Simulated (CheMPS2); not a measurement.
# GeS (SMILES [S+]#[Ge-]) at DMRG/STO-6G, part 2 of 2

CheMPS2 1.8.12.

## Step 3: The doublet anion: the energy at DMRG/STO-6G

The input, prepare.py:

```python
from pyscf import ao2mo, cc, dft, gto, mcscf, mp, scf
from pyscf.tools import fcidump

geom = """
S      0.000000     0.000000     0.000000
Ge     0.000000     0.000000     2.012086
"""
mol = gto.M(
    atom=geom,
    basis="sto-6g",
    charge=-1,
    spin=1,
    verbose=3,
)
print("basis functions: %d" % (mol.nao))
mf = scf.ROHF(mol)
mf.conv_tol = 1e-10
mf.max_cycle = 200
mf.kernel()
if not mf.converged:
    mf = mf.newton().run(mf.mo_coeff, mf.mo_occ)
print(f"E(SCF): {mf.e_tot:.10f}")
# MP2, CCSD and CCSD(T) with the same frozen core
ref = scf.UHF(mol).run(mf.make_rdm1(), conv_tol=1e-10)
pt = mp.MP2(ref, frozen=14).run()
mycc = cc.CCSD(ref, frozen=14)
mycc.max_cycle = 150
mycc.kernel()
print(f"MP2 total energy: {pt.e_tot:.10f}")
if mycc.converged:
    print(f"CCSD total energy: {mycc.e_tot:.10f}")
    print("E(CCSD(T)): %.10f" % (mycc.e_tot + mycc.ccsd_t()))
# a few density functionals on the same geometry and basis
ks = dft.UKS(mol, xc="tpss").set(conv_tol=1e-9, verbose=3).run(mf.make_rdm1())
if ks.converged:
    print(f"E(TPSS): {ks.e_tot:.8f}")
ks = dft.UKS(mol, xc="b3lyp").set(conv_tol=1e-9, verbose=3).run(mf.make_rdm1())
if ks.converged:
    print("E(B3LYP): %.8f" % (ks.e_tot))
ks = dft.UKS(mol, xc="revpbe").set(conv_tol=1e-9, verbose=3).run(mf.make_rdm1())
if ks.converged:
    print(f"E(revPBE): {ks.e_tot:.8f}")
# CCSD natural orbitals
occ_no, mo = mcscf.addons.make_natural_orbitals(cc.CCSD(mf.to_uhf(), frozen=14).run())
mf.mo_coeff = mo
# FCIDUMP for the DMRG program
cas = mcscf.CASCI(mf, 13, 21)
h1, ecore = cas.get_h1eff()
fcidump.from_integrals("FCIDUMP", h1, cas.get_h2eff(), 13, 21, nuc=ecore, ms=1)
# exact diagonalisation in the same space
ci = mcscf.CASCI(mf, 13, (11, 10))
ci.fix_spin_(ss=0.75)
ci.fcisolver.conv_tol = 1e-10
ci.fcisolver.max_cycle = 200
ci.kernel()
print(f"exact diagonalisation: {ci.e_tot:.10f}")
```

The input, chemps2.input:

```
FCIDUMP = FCIDUMP
GROUP = 0
MULTIPLICITY = 2
NELECTRONS = 21
IRREP = 0
EXCITATION = 0
SWEEP_STATES = 50, 100, 100
SWEEP_ENERGY_CONV = 1e-04, 1e-04, 1e-06
SWEEP_MAX_SWEEPS = 3, 2, 6
SWEEP_NOISE_PREFAC = 0.05, 0.005, 0.0
SWEEP_DVDSON_RTOL = 1e-04, 1e-04, 1e-05
NOCC = 0
NACT = 13
NVIR = 0
MOLCAS_FIEDLER = TRUE
PRINT_CORR = TRUE
TMP_FOLDER = .
```

Started as:

```sh
$ python prepare.py && chemps2 --file=chemps2.input
```

The log of the run:

```text
$ python prepare.py
basis functions: 27
converged SCF energy = -2460.22188252516
E(SCF): -2460.2218825252
converged SCF energy = -2460.22576121204  <S^2> = 1.0519006  2S+1 = 2.2820172
E(UMP2) = -2460.26561775061  E_corr = -0.0398565385696507
E(SCS-UMP2) = -2460.26568512557  E_corr = -0.039923913530874
E(UCCSD) = -2460.287152672366  E_corr = -0.06139146032689684
MP2 total energy: -2460.2656177506
CCSD total energy: -2460.2871526724
UCCSD(T) correction = -0.00238446964880227
E(CCSD(T)): -2460.2895371420

WARN: HOMO 0.408013909147874 >= LUMO 0.408474700295134

WARN: HOMO 0.372482887352688 >= LUMO 0.372637112301486

SCF not converged.
SCF energy = -2462.25789037102 after 50 cycles  <S^2> = 0.92514638  2S+1 = 2.1680834
converged SCF energy = -2462.20346003278  <S^2> = 0.79142914  2S+1 = 2.0410087
E(B3LYP): -2462.20346003

WARN: HOMO 0.416951482242497 >= LUMO 0.417278806713201

SCF not converged.
SCF energy = -2461.97695705495 after 50 cycles  <S^2> = 0.89534922  2S+1 = 2.1404198
E(UCCSD) = -2460.285626165833  E_corr = -0.06374364067663527
CASCI E = -2460.29129515959  E(CI) = -122.862395684279  S^2 = 0.7500000
exact diagonalisation: -2460.2912951596

$ chemps2 --file=chemps2.input

Running chemps2 version 1.8.12 () with the following options:

   FCIDUMP            = FCIDUMP
   GROUP              = c1
   MULTIPLICITY       = 2
   NELECTRONS         = 21
   IRREP              = A
   EXCITATION         = 0
   SWEEP_STATES       = [ 50 ; 100 ; 100 ]
   SWEEP_ENERGY_CONV  = [ 0.0001 ; 0.0001 ; 1e-06 ]
   SWEEP_MAX_SWEEPS   = [ 3 ; 2 ; 6 ]
   SWEEP_NOISE_PREFAC = [ 0.05 ; 0.005 ; 0 ]
   SWEEP_DVDSON_RTOL  = [ 0.0001 ; 0.0001 ; 1e-05 ]
   NOCC               = [ 0 ]
   NACT               = [ 13 ]
   NVIR               = [ 0 ]
   MOLCAS_2RDM        =
   MOLCAS_3RDM        =
   MOLCAS_F4RDM       =
   MOLCAS_FOCK        =
   MOLCAS_FIEDLER     = TRUE
   MOLCAS_MPS         = FALSE
   MOLCAS_STATE_AVG   = FALSE
   PRINT_CORR         = TRUE
   TMP_FOLDER         = .

CheMPS2::Hamiltonian : Reading FCIDUMP file FCIDUMP
CheMPS2::Hamiltonian : Finished reading FCIDUMP file FCIDUMP
   EdmistonRuedenberg::FiedlerGlobal : Cost function at start = 54.1770438195047
   EdmistonRuedenberg::FiedlerGlobal : Cost function at end   = 35.9282641493865
   EdmistonRuedenberg::FiedlerGlobal : Reordering = [ 7, 9, 5, 11, 10, 6, 8, 12, 4, 0, 1, 3, 2 ].

   CheMPS2: a spin-adapted implementation of DMRG for ab initio quantum chemistry

   Stats: nIt(DAVIDSON) = 29
Energy at sites (11, 12) is -2455.37524910872
   Stats: nIt(DAVIDSON) = 111
Energy at sites (10, 11) is -2456.51099459041
   Stats: nIt(DAVIDSON) = 28
Energy at sites (9, 10) is -2458.28745492389
   Stats: nIt(DAVIDSON) = 41
Energy at sites (8, 9) is -2459.40197750642
   Stats: nIt(DAVIDSON) = 53
Energy at sites (7, 8) is -2459.92863019548
   Stats: nIt(DAVIDSON) = 46
Energy at sites (6, 7) is -2459.96246054602
   Stats: nIt(DAVIDSON) = 47
Energy at sites (5, 6) is -2460.05087929135
   Stats: nIt(DAVIDSON) = 17
Energy at sites (4, 5) is -2460.28418063414
   Stats: nIt(DAVIDSON) = 23
Energy at sites (3, 4) is -2460.29092699397
   Stats: nIt(DAVIDSON) = 4
Energy at sites (2, 3) is -2460.29091883731
   Stats: nIt(DAVIDSON) = 1
Energy at sites (1, 2) is -2460.29091883731
******************************************************************
***  Information on left sweep 0 of instruction 0:
***     Elapsed wall time        = 3.344744 seconds
***     Minimum energy           = -2460.29092699397
***     Maximum discarded weight = 0
******************************************************************
   Stats: nIt(DAVIDSON) = 1
Energy at sites (0, 1) is -2460.29091883731
   Stats: nIt(DAVIDSON) = 1
Energy at sites (1, 2) is -2460.29091883731
   Stats: nIt(DAVIDSON) = 1
Energy at sites (2, 3) is -2460.29091883731
   Stats: nIt(DAVIDSON) = 4
Energy at sites (3, 4) is -2460.29092879258
   Stats: nIt(DAVIDSON) = 6
Energy at sites (4, 5) is -2460.29096031998
   Stats: nIt(DAVIDSON) = 7
Energy at sites (5, 6) is -2460.29101044214
   Stats: nIt(DAVIDSON) = 5
Energy at sites (6, 7) is -2460.29104889297
   Stats: nIt(DAVIDSON) = 6
Energy at sites (7, 8) is -2460.29117719524
   Stats: nIt(DAVIDSON) = 4
Energy at sites (8, 9) is -2460.29127708368
   Stats: nIt(DAVIDSON) = 1
Energy at sites (9, 10) is -2460.29127708365
   Stats: nIt(DAVIDSON) = 1
Energy at sites (10, 11) is -2460.29127708365
******************************************************************
***  Information on right sweep 0 of instruction 0:
***     Elapsed wall time        = 0.406722 seconds
***     Minimum energy           = -2460.29127708368
***     Maximum discarded weight = 1.08186967752379e-07
***     Energy difference with respect to previous leftright sweep = 2460.29127708365
******************************************************************
[... 11 site updates ...]
******************************************************************
***  Information on left sweep 1 of instruction 0:
***     Elapsed wall time        = 0.279618 seconds
***     Minimum energy           = -2460.2912879757
***     Maximum discarded weight = 5.68996217062036e-07
******************************************************************
[... 11 site updates ...]
******************************************************************
***  Information on right sweep 1 of instruction 0:
***     Elapsed wall time        = 0.212423 seconds
***     Minimum energy           = -2460.29128881935
***     Maximum discarded weight = 4.46981038708587e-07
***     Energy difference with respect to previous leftright sweep = 1.09192765194166e-05
******************************************************************
***  Information on completed instruction 0:
***     The reduced virtual dimension DSU(2)               = 50
***     The total number of reduced MPS variables          = 7326
***     Minimum energy encountered during all instructions = -2460.29128881935
***     Minimum energy encountered during the last sweep   = -2460.29128881935
***     Maximum discarded weight during the last sweep     = 4.46981038708587e-07
******************************************************************
[... 11 site updates ...]
******************************************************************
***  Information on left sweep 0 of instruction 1:
***     Elapsed wall time        = 0.315093 seconds
***     Minimum energy           = -2460.29129049702
***     Maximum discarded weight = 0
******************************************************************
[... 11 site updates ...]
******************************************************************
***  Information on right sweep 0 of instruction 1:
***     Elapsed wall time        = 0.322035 seconds
***     Minimum energy           = -2460.29129084308
***     Maximum discarded weight = 4.2324760946274e-10
***     Energy difference with respect to previous leftright sweep = 2.84015823126538e-06
******************************************************************
***  Information on completed instruction 1:
***     The reduced virtual dimension DSU(2)               = 100
***     The total number of reduced MPS variables          = 21612
***     Minimum energy encountered during all instructions = -2460.29129084308
***     Minimum energy encountered during the last sweep   = -2460.29129084308
***     Maximum discarded weight during the last sweep     = 4.2324760946274e-10
******************************************************************
[... 11 site updates ...]
******************************************************************
***  Information on left sweep 0 of instruction 2:
***     Elapsed wall time        = 0.988703 seconds
***     Minimum energy           = -2460.29129118902
***     Maximum discarded weight = 3.78408593669235e-10
******************************************************************
[... 11 site updates ...]
******************************************************************
***  Information on right sweep 0 of instruction 2:
***     Elapsed wall time        = 0.763732 seconds
***     Minimum energy           = -2460.2912914507
***     Maximum discarded weight = 3.91642551955506e-10
***     Energy difference with respect to previous leftright sweep = 6.06930825597374e-07
******************************************************************
***  Information on completed instruction 2:
***     The reduced virtual dimension DSU(2)               = 100
***     The total number of reduced MPS variables          = 21705
***     Minimum energy encountered during all instructions = -2460.2912914507
***     Minimum energy encountered during the last sweep   = -2460.2912914507
***     Maximum discarded weight during the last sweep     = 3.91642551955506e-10
******************************************************************
********************************************
***  2-RDM and Correlations calculation  ***
********************************************
   N(N-1)                     = 420
   Double trace of DMRG 2-RDM = 420
   Econst + 0.5 * trace(2DM-A * Ham) = -2460.29129145001
   NOON of irrep A = [ 1.99993494580721 , 1.9999311779723 , 1.99989512957319 , 1.99968642656281 , 1.99939293424685 , 1.99873814307341 , 1.98459210610005 , 1.97477651833948 , 1.9689792044455 , 1.90498309460885 , 1.02419674850487 , 0.110059557989934 , 0.0348340127755477 ].
   Single-orbital entropies (Hamiltonian index order is used!) = [ 0.000685372821431409 , 0.000693623860113458 , 0.00195461235443825 , 0.00277486690042698 , 0.00468453598841589 , 0.00860959320252258 , 0.071058539756989 , 0.201832673981156 , 0.147149520216395 , 0.296207656428529 , 1.12659245017353 , 0.813618493747469 , 0.160942698424867 ].
   Idistance(0) = 1.80662874646337
   Idistance(1) = 3.42024319074297
   Idistance(2) = 9.88089750624944
***************************************************
***  Timing information 2-RDM and Correlations  ***
***************************************************
***     Elapsed wall time        = 0.284064 seconds
***************************************************
--------------------------------------------------------
Spin correlation function = 4 * ( < S_i^z S_j^z > - < S_i^z > * < S_j^z > )
Hamiltonian index order is used!

   Columns 1 to 8

    0.000049    0.000007   -0.000002   -0.000003   -0.000006   -0.000000   -0.000003   -0.000001
    0.000007    0.000049   -0.000002   -0.000002   -0.000006   -0.000000   -0.000004   -0.000001
   -0.000002   -0.000002    0.000180   -0.000006    0.000003   -0.000000   -0.000001   -0.000004
   -0.000003   -0.000002   -0.000006    0.000255    0.000007    0.000000   -0.000000   -0.000002
   -0.000006   -0.000006    0.000003    0.000007    0.000352   -0.000016   -0.000011   -0.000002
   -0.000000   -0.000000   -0.000000    0.000000   -0.000016    0.000624   -0.000082   -0.000019
[... 5 lines of this table left out ...]
   -0.000016   -0.000018   -0.000033   -0.000125   -0.000032   -0.000287    0.000208   -0.000329
    0.000003    0.000002   -0.000019   -0.000022   -0.000108    0.000073   -0.000390    0.001125

   Columns 9 to 13

   -0.000000   -0.000002   -0.000005   -0.000016    0.000003
   -0.000000   -0.000001   -0.000004   -0.000018    0.000002
   -0.000000   -0.000009   -0.000074   -0.000033   -0.000019
   -0.000001   -0.000010   -0.000037   -0.000125   -0.000022
   -0.000051   -0.000013   -0.000050   -0.000032   -0.000108
   -0.000036   -0.000085   -0.000138   -0.000287    0.000073
[... 5 lines of this table left out ...]
    0.001583   -0.019218   -0.000608    0.210733   -0.003416
   -0.017490    0.001866   -0.001789   -0.003416    0.022578

--------------------------------------------------------
Spin-flip correlation function = < S_i^+ S_j^- > + < S_i^- S_j^+ >
Hamiltonian index order is used!

   Columns 1 to 8

    0.000049    0.000007   -0.000002   -0.000003   -0.000006   -0.000000   -0.000003   -0.000001
    0.000007    0.000049   -0.000002   -0.000002   -0.000006   -0.000000   -0.000004   -0.000001
   -0.000002   -0.000002    0.000180   -0.000006    0.000003   -0.000000   -0.000001   -0.000004
   -0.000003   -0.000002   -0.000006    0.000255    0.000007    0.000000   -0.000000   -0.000002
   -0.000006   -0.000006    0.000003    0.000007    0.000352   -0.000016   -0.000011   -0.000002
   -0.000000   -0.000000   -0.000000    0.000000   -0.000016    0.000624   -0.000082   -0.000019
[... 5 lines of this table left out ...]
   -0.000016   -0.000018   -0.000033   -0.000125   -0.000032   -0.000287    0.000208   -0.000329
    0.000003    0.000002   -0.000019   -0.000022   -0.000108    0.000073   -0.000390    0.001125

   Columns 9 to 13

   -0.000000   -0.000002   -0.000005   -0.000016    0.000003
   -0.000000   -0.000001   -0.000004   -0.000018    0.000002
   -0.000000   -0.000009   -0.000074   -0.000033   -0.000019
   -0.000001   -0.000010   -0.000037   -0.000125   -0.000022
   -0.000051   -0.000013   -0.000050   -0.000032   -0.000108
   -0.000036   -0.000085   -0.000138   -0.000287    0.000073
[... 5 lines of this table left out ...]
    0.001583   -0.019218   -0.000608    0.210733   -0.003416
   -0.017490    0.001866   -0.001789   -0.003416    0.022578

--------------------------------------------------------
Density correlation function = < n_i n_j > - < n_i > * < n_j >
Hamiltonian index order is used!

   Columns 1 to 8

    0.000087    0.000020    0.000007    0.000009    0.000006    0.000000    0.000003    0.000000
    0.000020    0.000089    0.000009    0.000007    0.000006    0.000000    0.000004   -0.000000
    0.000007    0.000009    0.000211    0.000021    0.000055    0.000001    0.000002   -0.000001
    0.000009    0.000007    0.000021    0.000333    0.000094    0.000002    0.000006    0.000007
    0.000006    0.000006    0.000055    0.000094    0.000871    0.000016    0.000007    0.000025
    0.000000    0.000000    0.000001    0.000002    0.000016    0.001929    0.000088    0.000140
[... 5 lines of this table left out ...]
   -0.000066   -0.000066   -0.000106   -0.000283   -0.000251   -0.000933   -0.016593   -0.034658
   -0.000027   -0.000025   -0.000100   -0.000175   -0.000790   -0.001297   -0.007293   -0.008372

   Columns 9 to 13

    0.000001   -0.000002   -0.000039   -0.000066   -0.000027
    0.000001   -0.000002   -0.000043   -0.000066   -0.000025
    0.000007    0.000002   -0.000108   -0.000106   -0.000100
    0.000037   -0.000007   -0.000051   -0.000283   -0.000175
    0.000038    0.000036   -0.000114   -0.000251   -0.000790
    0.000048    0.000294   -0.000287   -0.000933   -0.001297
[... 5 lines of this table left out ...]
   -0.018848   -0.116415   -0.107225    0.280785    0.014658
   -0.035002   -0.015195    0.007592    0.014658    0.046024

--------------------------------------------------------
Singlet diradical correlation function = < d_i,up d_j,down > + < d_i,down d_j,up > - < d_i,up > * < d_j,down > - < d_i,down > * < d_j,up >
Hamiltonian index order is used!

   Columns 1 to 8

   -0.000000    0.000007    0.000004    0.000006    0.000006    0.000000    0.000003    0.000001
    0.000007   -0.000000    0.000006    0.000004    0.000006    0.000000    0.000004    0.000001
    0.000004    0.000006   -0.000000    0.000014    0.000026    0.000000    0.000002    0.000002
    0.000006    0.000004    0.000014   -0.000000    0.000042    0.000001    0.000004    0.000005
    0.000006    0.000006    0.000026    0.000042   -0.000000    0.000016    0.000011    0.000009
    0.000000    0.000000    0.000000    0.000001    0.000016   -0.000000    0.000083    0.000085
[... 5 lines of this table left out ...]
    0.000017    0.000021    0.000060    0.000135    0.000063    0.000287    0.000420    0.007996
    0.000008    0.000008    0.000048    0.000084    0.000180    0.000210    0.001972    0.002839

   Columns 9 to 13

    0.000001    0.000001   -0.000007    0.000017    0.000008
    0.000001    0.000001   -0.000010    0.000021    0.000008
    0.000004    0.000008    0.000016    0.000060    0.000048
    0.000019    0.000008    0.000012    0.000135    0.000084
    0.000049    0.000020    0.000013    0.000063    0.000180
    0.000042    0.000206    0.000059    0.000287    0.000210
[... 5 lines of this table left out ...]
    0.003354    0.020148   -0.071521   -0.022204    0.006542
    0.017579    0.005004   -0.000162    0.006542   -0.000255

--------------------------------------------------------
Two-orbital mutual information = 0.5 * ( s1(i) + s1(j) - s2(i,j) ) * ( 1 - delta(i,j) )
Hamiltonian index order is used!

   Columns 1 to 8

    0           0.000095    0.000022    0.000033    0.000025    0.000011    0.000039    0.000009
    0.000095    0           0.000030    0.000026    0.000026    0.000011    0.000050    0.000009
    0.000022    0.000030    0           0.000070    0.000171    0.000007    0.000008    0.000065
    0.000033    0.000026    0.000070    0           0.000297    0.000017    0.000053    0.000008
    0.000025    0.000026    0.000171    0.000297    0           0.000142    0.000114    0.000025
    0.000011    0.000011    0.000007    0.000017    0.000142    0           0.000548    0.000247
[... 5 lines of this table left out ...]
    0.000073    0.000078    0.000277    0.000367    0.000117    0.000962    0.015885    0.032008
    0.000035    0.000035    0.000133    0.000242    0.001346    0.002077    0.010059    0.007603

   Columns 9 to 13

    0.000016    0.000020    0.000045    0.000073    0.000035
    0.000018    0.000021    0.000053    0.000078    0.000035
    0.000017    0.000010    0.000348    0.000277    0.000133
    0.000057    0.000068    0.000147    0.000367    0.000242
    0.000295    0.000032    0.000062    0.000117    0.001346
    0.000495    0.000712    0.000240    0.000962    0.002077
[... 5 lines of this table left out ...]
    0.010919    0.135544    0.411714    0           0.007967
    0.071743    0.016398    0.004397    0.007967    0

--------------------------------------------------------
```

Run time: 31 s. Hardware: 1 thread of Arm Neoverse V2, shared host; peak memory 0.18 GiB.

## Step 4: What came out

This closing draws on all 2 parts.

Level: DMRG/STO-6G, 14 core orbitals frozen.

```
                                          quantity           value
                  run 1, DMRG/STO-6G: total energy  -2460.52320 Eh
run 1, DMRG/STO-6G: T1 diagnostic of the CCSD step           0.029
                       doublet anion: total energy  -2460.29129 Eh
 vertical electron affinity (to the doublet anion)       -6.311 eV
```

The anion lies 6.31 eV (609 kJ/mol) above the neutral: the electron isn't bound at this level, and such a value depends on the basis. Without diffuse functions anions come out too high. In a minimal basis such a difference can be off by several eV, whatever the method. The T1 diagnostic (run 1, DMRG/STO-6G) of 0.029 is above the customary mark for such species, so a single reference may not serve.
